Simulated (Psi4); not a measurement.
# SnH3O2 (SMILES [OH][SnH][OH]): UPBE/def2-SVPD (core potential)

Aim: the vertical electron affinity of SnH3O2 at UPBE/def2-SVPD (core potential), from 2 runs. 

The calculation is run with Psi4 1.11.

8 further runs of the same task are left out: 6 that didn't finish, 2 set aside as unsound or not needed.

### Step 1. The system as given

SnH3O2: 6 atoms, total charge 0, spin state doublet. SMILES: `[OH][SnH][OH]`. Geometry: relaxed at PBE0-D4/def2-TZVP. This is one conformer, not always the lowest.

Bond lengths: O1–Sn2 1.978 Å, Sn2–O3 1.963 Å, O1–H4 0.960 Å, Sn2–H5 1.748 Å, O3–H6 0.962 Å. Angles: O1–Sn2–O3 99.7°, O1–Sn2–H5 110.6°, O3–Sn2–H5 104.3°, Sn2–O1–H4 115.0°, Sn2–O3–H6 112.0°.

### Step 2. Energy and forces at UPBE/def2-SVPD (core potential)

input.in reads:

```
memory 2200 mb

molecule geom {
  0 2
  O
  Sn 1 1.978076
  O 2 1.962978 1 99.6503
  H 1 0.960256 2 114.97879 3 -170.37312
  H 2 1.747629 3 104.33832 1 114.29614
  H 3 0.961895 2 111.97919 5 144.70045
  units angstrom
  symmetry c1
  no_reorient
  no_com
}

set globals {
  basis def2-SVPD
  reference uks
  puream true
  e_convergence 1e-09
  d_convergence 1e-08
  scf_type pk
  dft_radial_points 99
  dft_spherical_points 590
  maxiter 100
}

energy_value, wavefunction = gradient("pbe", return_wfn=True)
```

Launch:

```
$ psi4 -i input.in -o input.out -n 1
```

input.out:

```text
[...]
    !!!  WARNING: ECP capability is in beta. Please check occupations closely.  !!!
[...]
  Running in c1 symmetry.
[...]
  Nuclear repulsion =  136.297566665365679
[...]
  Multiplicity = 2
[...]
  Nalpha       = 21
  Nbeta        = 20
[...]
    Number of basis functions: 102
[...]
   @UKS iter   1:  -365.63712934383000   -7.92973e-01   1.20490e-02 DIIS/ADIIS
[...]
   @UKS iter  14:  -366.27924858677534   -2.33058e-12   4.89856e-09 DIIS
[...]
   @S^2 Observed:                7.525241662E-01
[...]
    Orbital Energies [Eh]
    ---------------------
    Alpha Occupied:
       1A    -18.768501     2A    -18.765444     3A     -4.913338
       4A     -3.295352     5A     -3.294551     6A     -3.292445
       7A     -0.979535     8A     -0.968535     9A     -0.958128
      10A     -0.956753    11A     -0.956548    12A     -0.879271
      13A     -0.857310    14A     -0.491446    15A     -0.427491
      16A     -0.374982    17A     -0.318452    18A     -0.301737
      19A     -0.278567    20A     -0.268748    21A     -0.195604
    Alpha Virtual:
      22A     -0.048662    23A     -0.034662    24A     -0.008416
      25A      0.013620    26A      0.040861    27A      0.058400
[...]
  @UKS Final Energy:  -366.27924858677534
   => Energetics <=
    Nuclear Repulsion Energy =            136.2975666653656788
    One-Electron Energy =                -856.8547844377716274
    Two-Electron Energy =                 390.4392301242820054
    DFT Exchange-Correlation Energy =     -36.1612609386514237
    Empirical Dispersion Energy =           0.0000000000000000
    VV10 Nonlocal Energy =                  0.0000000000000000
    Total Energy =                       -366.2792485867753385
[...]
 Multipole Moments:
 ------------------------------------------------------------------------------------
     Multipole            Electronic (a.u.)      Nuclear  (a.u.)        Total (a.u.)
 ------------------------------------------------------------------------------------
 L = 1.  Multiply by 2.5417464519 to convert [e a0] to [Debye]
 Dipole X            :          1.6535110           -1.3111693            0.3423417
 Dipole Y            :         16.0020087          -15.1849531            0.8170557
 Dipole Z            :         14.6322327          -14.7010167           -0.0687840
 Magnitude           :                                                    0.8885432
[...]
  -Total Gradient:
     Atom            X                  Y                   Z
    ------   -----------------  -----------------  -----------------
       1        0.002122817231     0.011267309044     0.018099508067
       2       -0.006998361815    -0.024267622022    -0.019110382243
       3        0.006734911490     0.018013880705    -0.012637250356
       4       -0.001815827419    -0.011320714775     0.006745715781
       5        0.006177964895    -0.001289119794    -0.002191295698
       6       -0.006236027895     0.007678627569     0.009080476198
[...]
```

It took 25 s on 1 thread of Intel Xeon 6975P-C (Granite Rapids), shared host; peak memory 0.86 GiB.

### Step 3. The singlet anion: the energy at PBE/def2-SVPD (core potential)

h3o2sn.dat reads:

```
memory 2200 mb

molecule molecule1 {
  -1 1
  O     -1.248300    -0.684700    -0.233400
  Sn     0.417000     0.302500    -0.639600
  O      1.413900    -0.038300     1.016700
  H     -1.852000    -0.783400    -0.973600
  H      0.128600     2.026100    -0.624300
  H      1.182700    -0.886000     1.408100
  units angstrom
  symmetry c1
  no_reorient
  no_com
}

set {
  puream true
  e_convergence 1e-09
  d_convergence 1e-08
  scf_type pk
  dft_radial_points 99
  dft_spherical_points 590
}

energy_value, wavefunction = energy("pbe/def2-SVPD", return_wfn=True)
oeprop(wavefunction, "LOWDIN_CHARGES", "MULLIKEN_CHARGES", "QUADRUPOLE")
```

Launch:

```
$ psi4 h3o2sn.dat h3o2sn.out -n 1
```

h3o2sn.out:

```text
[...]
    !!!  WARNING: ECP capability is in beta. Please check occupations closely.  !!!
[...]
  Running in c1 symmetry.
[...]
  Nuclear repulsion =  136.297544318308439
[...]
  Multiplicity = 1
[...]
  Nalpha       = 21
  Nbeta        = 21
[...]
    Number of basis functions: 102
[...]
   @RKS iter   1:  -365.52858617909220   -6.36847e-01   1.28955e-02 ADIIS/DIIS
[...]
   @RKS iter  14:  -366.33545016448488   -2.33058e-12   2.37828e-09 DIIS
[...]
    Orbital Energies [Eh]
    ---------------------
    Doubly Occupied:
       1A    -18.556757     2A    -18.556066     3A     -4.669345
       4A     -3.052359     5A     -3.050543     6A     -3.046726
       7A     -0.744526     8A     -0.729121     9A     -0.714506
      10A     -0.711933    11A     -0.711117    12A     -0.665754
      13A     -0.644491    14A     -0.276729    15A     -0.224957
      16A     -0.158014    17A     -0.104009    18A     -0.091987
      19A     -0.073620    20A     -0.063882    21A      0.043217
[...]
  @RKS Final Energy:  -366.33545016448488
   => Energetics <=
    Nuclear Repulsion Energy =            136.2975443183084394
    One-Electron Energy =                -865.9869166636053706
    Two-Electron Energy =                 399.7554550870993921
    DFT Exchange-Correlation Energy =     -36.4015329062872937
    Empirical Dispersion Energy =           0.0000000000000000
    VV10 Nonlocal Energy =                  0.0000000000000000
    Total Energy =                       -366.3354501644848824
[...]
 Multipole Moments:
 ------------------------------------------------------------------------------------
     Multipole            Electronic (a.u.)      Nuclear  (a.u.)        Total (a.u.)
 ------------------------------------------------------------------------------------
 L = 1.  Multiply by 2.5417464519 to convert [e a0] to [Debye]
 Dipole X            :        -19.7565598           18.8180817           -0.9384781
 Dipole Y            :         -2.8244766            2.3200168           -0.5044599
 Dipole Z            :         15.6071030          -15.1076045            0.4994985
 Magnitude           :                                                    1.1767411
 L = 2.  Multiply by 1.3450342976 to convert [e a0^2] to [Debye ang]
 Quadrupole XX       :       -169.7954954          132.5925945          -37.2029008
 Quadrupole XY       :        -36.4524807           35.1505096           -1.3019711
[...]
  Mulliken Charges: (a.u.)
   Center  Symbol    Alpha    Beta     Spin     Total
       1     O     4.32972  4.32972  0.00000 -0.65945
       2    SN    10.91131 10.91131  0.00000  0.17737
       3     O     4.35984  4.35984  0.00000 -0.71969
       4     H     0.44992  0.44992  0.00000  0.10017
       5     H     0.51833  0.51833  0.00000 -0.03665
       6     H     0.43088  0.43088  0.00000  0.13824
   Total alpha = 21.00000, Total beta = 21.00000, Total charge = -1.00000
  Lowdin Charges: (a.u.)
   Center  Symbol    Alpha    Beta     Spin     Total
[...]
```

Run time: 14 s. Hardware: 1 thread of Intel Xeon 6975P-C (Granite Rapids), shared host; peak memory 0.86 GiB.

### Step 4. Results

At UPBE/def2-SVPD (core potential):

```
                                                            quantity          value
                                        doublet SnH3O2: total energy  -366.27925 Eh
                                       doublet SnH3O2: dipole moment         2.26 D
                  doublet SnH3O2: HOMO energy (highest over α and β)       -5.32 eV
                   doublet SnH3O2: LUMO energy (lowest over α and β)       -4.33 eV
                                                doublet SnH3O2: ⟨S²⟩          0.753
                            doublet SnH3O2: largest force on an atom     1.629 eV/Å
                                         singlet anion: total energy  -366.33545 Eh
                                          singlet anion: HOMO energy        1.18 eV
                                          singlet anion: LUMO energy        3.54 eV
singlet anion: HOMO–LUMO gap (to an unbound level, set by the basis)        2.37 eV
                   vertical electron affinity (to the singlet anion)       1.529 eV
```

**Reading.** At fixed nuclei the extra electron is bound by 1.53 eV (148 kJ/mol). The largest force (doublet SnH3O2) is 1.63 eV/Å: the shape isn't a stationary point for this species at this level. Mulliken charges (singlet anion) run from -0.72 on O3 to +0.18 on Sn2; in a basis this large or diffuse they mean little. The HOMO (singlet anion) lies at positive energy, 1.18 eV, as semi-local functionals often give for anions; only total energies tell whether the electron is bound.
